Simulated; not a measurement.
# C2H5ClOSi: geometry optimisation in Python

What geometry does C2H5ClOSi take? The task is a geometry optimisation, for C2H5ClOSi.

Computed with the Python package of the program. Level of theory: B3LYP+D4/6-31G*.

**1. The system**

Bond lengths: O1–Si2 1.586 Å, Si2–C3 1.868 Å, Si2–C4 1.890 Å, C3–C4 1.522 Å, C4–Cl5 1.735 Å, O1–H6 1.029 Å, Si2–H7 1.474 Å, C3–H8 1.059 Å, C3–H9 1.104 Å, C4–H10 1.012 Å. Angles (14 of 19 angles, heavy atoms first): O1–Si2–C3 109.3°, O1–Si2–C4 120.7°, C3–Si2–C4 47.8°, Si2–C3–C4 66.9°, Si2–C4–C3 65.4°, Si2–C4–Cl5 114.9°, C3–C4–Cl5 117.4°, O1–Si2–H7 116.9°, C3–Si2–H7 105.9°, C4–Si2–H7 121.9°, Si2–O1–H6 117.8°, Si2–C3–H8 117.2°, Si2–C3–H9 116.3°, C4–C3–H8 119.8°.

The script reads c2h5closi.xyz:

```xyz
10

O    -1.96400    0.09880   -0.55760
Si   -0.53050   -0.56540   -0.69230
C     0.41270   -0.32800    0.90220
C     1.02990    0.41490   -0.27390
Cl    0.84160    2.13880   -0.31790
H    -2.00840    1.10430   -0.34450
H    -0.48820   -2.01130   -0.97630
H    -0.06970    0.21410    1.67290
H     0.96650   -1.20570    1.27830
H     1.89330    0.08840   -0.68790
```

**2. Script**

File opt_c2h5closi.py:

```python
# -*- coding: utf-8 -*-
"""Relax the C2H5ClOSi molecule."""

import itertools

import dft as az
from ase.data import atomic_numbers, covalent_radii
import numpy as np

mol = az.Crystal.molecule_from_extxyz("c2h5closi.xyz")

base = (
    mol.calculation()
    .basis(gaussian="6-31G*")
    .functional("B3LYP", dispersion="d4")
)
symbols = [site.symbol for site in mol.cartesian_sites]
start = np.array([site.position_ang for site in mol.cartesian_sites], dtype=float)
def progress(event):
    if event["event"] == "relax_step":
        row = event["data"]
        print(f"step {row['step']:3d}  E = {row['lagrangian_ev']:.6f} eV  largest force component {row['allowed_force_max_ev_ang']:.4f} eV/A")


data = base.relax(force_tolerance=0.005).session().plan().execute(on_event=progress).report
end = np.array(data["positions_ang"])

for key in ("converged", "free_energy_ev", "reference_energy_ev", "n_frozen", "n_occupied", "n_virtual"):
    print(f"{key:22s} {data[key]}")

# pairs closer than 1.2 times the sum of covalent radii, before or after
radius = [covalent_radii[atomic_numbers[s]] for s in symbols]
span = lambda where, i, j: np.linalg.norm(where[i] - where[j])
bonded = [(i, j) for i, j in itertools.combinations(range(len(symbols)), 2) if min(span(start, i, j), span(end, i, j)) < 1.2 * (radius[i] + radius[j])]
print("pair        before    after (A)")
for i, j in bonded:
    print(f"{symbols[i]}{i}-{symbols[j]}{j}".ljust(10), f"{span(start, i, j):8.4f} {span(end, i, j):8.4f}")

charges = data["charge_distribution"]
dipole = np.array(charges["dipole_moment_e_ang"]) * 4.803205
print("dipole (D): {:.3f} {:.3f} {:.3f}, length {:.3f}".format(*dipole, np.linalg.norm(dipole)))
print("atom  Mulliken   Lowdin")
for symbol, m, l in zip(symbols, charges["mulliken_charges_e"], charges["lowdin_charges_e"]):
    print(f"{symbol:4s} {m:9.3f} {l:8.3f}")
with open("c2h5closi_opt.xyz", "w") as handle:
    handle.write(f"{len(symbols)}\nrelaxed C2H5ClOSi\n")
    handle.writelines(f"{s:2s} {x:11.6f} {y:11.6f} {z:11.6f}\n" for s, (x, y, z) in zip(symbols, end))
```

**3. Launch**

Started as:

```console
$ python opt_c2h5closi.py
```

Standard output:

```text
step   1  E = -24601.948428 eV  largest force component 3.5717 eV/A
step   2  E = -24602.696786 eV  largest force component 1.1459 eV/A
step   3  E = -24602.801096 eV  largest force component 0.6873 eV/A
step   4  E = -24602.770278 eV  largest force component 0.8547 eV/A
step   5  E = -24602.846111 eV  largest force component 0.6150 eV/A
step   6  E = -24602.850602 eV  largest force component 0.0897 eV/A
step   7  E = -24602.792345 eV  largest force component 0.6171 eV/A
step   8  E = -24602.855780 eV  largest force component 0.0302 eV/A
step   9  E = -24602.855974 eV  largest force component 0.0223 eV/A
step  10  E = -24602.856150 eV  largest force component 0.0130 eV/A
step  11  E = -24602.856047 eV  largest force component 0.0367 eV/A
step  12  E = -24602.856245 eV  largest force component 0.0065 eV/A
step  13  E = -24602.856263 eV  largest force component 0.0082 eV/A
step  14  E = -24602.856267 eV  largest force component 0.0041 eV/A
converged              True
free_energy_ev         -24602.856498704303
reference_energy_ev    -24602.46469362394
n_frozen               0
n_occupied             [28, 28]
n_virtual              [65, 65]
pair        before    after (A)
O0-Si1       1.5856   1.6529
O0-H5        1.0288   0.9699
Si1-C2       1.8677   1.8551
Si1-C3       1.8897   1.8583
Si1-H6       1.4741   1.4739
C2-C3        1.5219   1.5659
C2-H7        1.0586   1.0897
C2-H8        1.1039   1.0906
C3-Cl4       1.7347   1.8073
C3-H9        1.0117   1.0869
dipole (D): 0.468 -1.048 0.383, length 1.210
atom  Mulliken   Lowdin
O       -0.683   -0.350
Si       0.681    0.313
C       -0.478   -0.390
C       -0.387   -0.400
Cl      -0.087    0.094
H        0.432    0.315
H       -0.051   -0.051
H        0.193    0.162
H        0.177    0.156
H        0.202    0.153
```

Wall time 79 s (1 thread of Arm Neoverse V1, shared host); peak memory 0.28 GiB.

c2h5closi_opt.xyz, as written:

```xyz
10
relaxed C2H5ClOSi
O    -2.048111    0.125966   -0.680217
Si   -0.606484   -0.657944   -0.482162
C     0.468833   -0.384778    1.004559
C     0.940252    0.354528   -0.292865
Cl    0.773807    2.153936   -0.262339
H    -2.003203    1.089684   -0.580662
H    -0.643811   -1.940478   -1.207517
H     0.118064    0.263410    1.807265
H     1.159988   -1.145534    1.369263
H     1.923865    0.090109   -0.672325
```

**4. What the engine kept of the run**

From the engine's report, whether the script printed it or not:

| item | value |
| --- | --- |
| SCF cycles in all | 116 |
| orbitals | 93 |
| total energy (eV) | -24602.85650 |

**5. Path of the relaxation**

Step by step:

```csv
step,E - E(step 1) (eV),largest force component (eV/Å)
1,0.0000,3.5717
2,-0.7484,1.1459
3,-0.8527,0.6873
4,-0.8219,0.8547
5,-0.8977,0.6150
6,-0.9022,0.0897
7,-0.8439,0.6171
8,-0.9074,0.0302
9,-0.9075,0.0223
10,-0.9077,0.0130
11,-0.9076,0.0367
12,-0.9078,0.0065
13,-0.9078,0.0082
14,-0.9078,0.0041
```

Step 1 is the start. Steps 4, 7, 11 were tried and not accepted.

Before: Bond lengths: O1–Si2 1.586 Å, Si2–C3 1.868 Å, Si2–C4 1.890 Å, C3–C4 1.522 Å, C4–Cl5 1.735 Å, O1–H6 1.029 Å, Si2–H7 1.474 Å, C3–H8 1.059 Å, C3–H9 1.104 Å, C4–H10 1.012 Å. Angles (14 of 19 angles, heavy atoms first): O1–Si2–C3 109.3°, O1–Si2–C4 120.7°, C3–Si2–C4 47.8°, Si2–C3–C4 66.9°, Si2–C4–C3 65.4°, Si2–C4–Cl5 114.9°, C3–C4–Cl5 117.4°, O1–Si2–H7 116.9°, C3–Si2–H7 105.9°, C4–Si2–H7 121.9°, Si2–O1–H6 117.8°, Si2–C3–H8 117.2°, Si2–C3–H9 116.3°, C4–C3–H8 119.8°.

After: Bond lengths: O1–Si2 1.653 Å, Si2–C3 1.855 Å, Si2–C4 1.858 Å, C3–C4 1.566 Å, C4–Cl5 1.807 Å, O1–H6 0.970 Å, Si2–H7 1.474 Å, C3–H8 1.090 Å, C3–H9 1.091 Å, C4–H10 1.087 Å. Angles (14 of 19 angles, heavy atoms first): O1–Si2–C3 122.1°, O1–Si2–C4 118.7°, C3–Si2–C4 49.9°, Si2–C3–C4 65.2°, Si2–C4–C3 65.0°, Si2–C4–Cl5 117.9°, C3–C4–Cl5 115.4°, O1–Si2–H7 109.4°, C3–Si2–H7 122.5°, C4–Si2–H7 123.0°, Si2–O1–H6 114.7°, Si2–C3–H8 119.4°, Si2–C3–H9 122.2°, C4–C3–H8 115.2°.

**6. Summary of results**

| quantity | value |
| --- | --- |
| total energy | -24602.8565 eV |
| dipole moment | 1.21 D |
| moves of the relaxation | 10 |
| energy gained | 0.908 eV |
| last largest force component | 0.0041 eV/Å |

In words: The relaxation took 10 moves; the largest shift is 0.288 Å, of atom 7 (H). What to keep in mind:
- The end point is the stationary point reached from this start; no frequency run checks that it is a minimum, and the basis set is modest.
- The Löwdin charges here are taken after orthogonalising the functions within each atom; they differ from plain Löwdin charges, and their signs can be unphysical.
- Total less reference energy is the dispersion correction.
- b3lyp holds the VWN-RPA fit, as in Gaussian; the form of ORCA and Turbomole is b3lyp5.
